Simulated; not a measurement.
# GaGeH5NCl: two torsions

A grid of calculations on ClGaGeH5N, SMILES [NH2][GeH2][GaH][Cl], to see where the energy is lowest and how it rises around there.

Program: an electronic-structure code. Level of theory: RKS PBE-D4/def2-SVP. These are calculated values, not measurements.

## (1) Starting geometry

SMILES `[NH2][GeH2][GaH][Cl]`, 9 atoms, charge 0, spin multiplicity 1.

Atoms are counted from 1 here; the program's logs count them from 0.

Bond lengths: N1–Ge2 1.869 Å, N1–H5 1.027 Å, N1–H6 1.028 Å, Ge2–Ga3 2.448 Å, Ge2–H7 1.569 Å, Ge2–H8 1.553 Å, Ga3–Cl4 2.186 Å, Ga3–H9 1.582 Å. Angles: Ge2–N1–H5 112.4°, Ge2–N1–H6 112.3°, H5–N1–H6 106.9°, N1–Ge2–Ga3 105.6°, N1–Ge2–H7 115.6°, N1–Ge2–H8 105.7°, Ga3–Ge2–H7 111.2°, Ga3–Ge2–H8 111.1°, H7–Ge2–H8 107.5°, Ge2–Ga3–Cl4 116.1°, Ge2–Ga3–H9 131.0°, Cl4–Ga3–H9 112.9°.

Geometry (Å):

```
N    -0.85203    1.58476   -0.12094
Ge   -0.25646    0.03741    0.74267
Ga    0.88134   -1.28224   -0.97732
Cl    1.14500   -3.40745   -0.54042
H    -0.07652    2.18137   -0.43431
H    -1.44982    2.16350    0.48264
H     0.67071    0.26922    1.98711
H    -1.53797   -0.68302    1.24266
H     1.47576   -0.86355   -2.38210
```

This geometry comes from a loose relaxation at PBE in a small basis, which is not shown.

## (3) The grid

First coordinate, dihedral H5–N1–Ge2–Ga3: 10 values from −180 to 144 °, periodic. Second coordinate, dihedral N1–Ge2–Ga3–Cl4: 10 values from −180 to 144 °, periodic.

Nothing else is relaxed (all other coordinates rigid). Energies count from the relaxed molecule at the same level. Points are written as (first, second).

(The set-up runs are not shown.)

## (4) Grid point (−72°, 36°)

input.yaml reads:

```yaml
crystal:
  periodic: [false, false, false]
  atoms:
    - { symbol: "N", position_ang: [-0.853441, 1.585222, -0.120427] }
    - { symbol: Ge, position_ang: [-0.257105, 0.037266, 0.741886] }
    - { symbol: Ga, position_ang: [0.676107, -1.384844, -1.019166] }
    - { symbol: Cl, position_ang: [1.721029, -0.351797, -2.635969] }
    - { symbol: H, position_ang: [-0.077866, 2.180683, -0.43598] }
    - { symbol: H, position_ang: [-1.447541, 2.165402, 0.485679] }
    - { symbol: H, position_ang: [0.778836, 0.261895, 1.898537] }
    - { symbol: H, position_ang: [-1.523345, -0.60658, 1.369014] }
    - { symbol: H, position_ang: [0.659971, -2.954974, -1.203711] }
basis:
  gaussian: { orbitals: def2-SVP }
hamiltonian:
  xc: pbe
  dispersion: d4
output:
  forces: true
```

The run is started by

```console
$ dft run input.yaml --threads 1 --pin off --max-ram 2560MiB --backend cpu --events-out ev --progress --plain --runs-dir out
```

Further runs follow: all other points of the grid.

Q: Predict the outcome of this session. Wanted: lowest point; highest computed point; largest force on an atom.

As calculated:

| quantity | value |
| --- | --- |
| lowest point | (−72°, 36°), −1.1 kJ/mol |
| highest computed point | (−180°, 72°), 15.6 kJ/mol above the lowest |
| largest force on an atom (eV/Å) | 0.06 at (−72°, −180°) to 0.60 at (36°, 0°); 0.12 at the lowest point |
| time for the whole task | 11 min on 1 thread, shared host |

In words: The lowest computed point is at (−72°, 36°), −1.1 kJ/mol from the relaxed molecule at the same level. Higher local minima lie near (−72°, −144°) (1.5 kJ/mol above the lowest at that grid point); (108°, 0°) (4.3 kJ/mol above the lowest at that grid point). The highest computed point, (−180°, 72°), lies 15.6 kJ/mol above the lowest. On the interpolated surface the easiest way out of the lowest well to the well at (−72°, −144°) passes a barrier of about 4.8 kJ/mol. Round the minimum the valley is somewhat tilted: raising dihedral H5–N1–Ge2–Ga3 shifts the best value of dihedral N1–Ge2–Ga3–Cl4 downwards (coupling k₁₂/√(k₁₁k₂₂) about 0.4).

Hardware for the timed run behind this: one thread of Arm Neoverse V2. The machine was shared, and the program was a development build.
